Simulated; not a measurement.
**Mn: candidate structures**

Computed with an electronic-structure code (DFT PBEsol, scalar-relativistic, plane waves, PAW, unless a step's input says otherwise).

## (1) The structure to begin with

The structure is trigonal, space group R-3m (No. 166). The conventional cell has a = 2.819 Å, b = 2.819 Å, c = 5.461 Å, α = 90.00°, β = 90.00°, γ = 120.00°. Around Mn (site symmetry -3m) lie 6 Mn at 2.44 Å.

As a file:

```
CELL_PARAMETERS angstrom
1.40962 0.81384 1.82028
-1.40962 0.81384 1.82028
0.00000 -1.62769 1.82028
ATOMIC_POSITIONS crystal
Mn 0.00000 0.00000 0.00000
```

This is candidate A: alpha-mercury type (R-3m, No. 166).

(A quick probe on a coarse mesh, which set the mesh and smearing, is not shown.)

## (3) Rough relaxation on the coarse mesh (candidate A)

input.yaml reads:

```yaml
crystal:
  lattice:
    - [1.4096183233, 0.8138435184, 1.820281217]
    - [-1.4096183233, 0.8138435184, 1.820281217]
    - [0.0, -1.6276870368, 1.820281217]
  atoms:
    - { symbol: Mn, position: [0.0, 0.0, 0.0], spin: 1.11 }
basis:
  ecutwfc: 420
kpoints:
  mp_grid: { grid: [9, 9, 9] }
hamiltonian:
  xc: pbesol
scf:
  occupations: { method: gaussian, width: 0.1 }
  lower_state_search: "off"
output:
  forces: true
  stress: true
  eigenvalues: true
  populations: true
magnetization:
  spin_polarized: true
relax:
  adjacent_minimum: "off"
  f_tol: 0.04
  max_steps: 70
  cell: { stress_tol: 0.4 }
```

**Question.** How long does this run take on 1 thread of an x86-64 CPU, shared host, and how much memory does it need?

About 20 s, with a peak of 0.41 GiB.
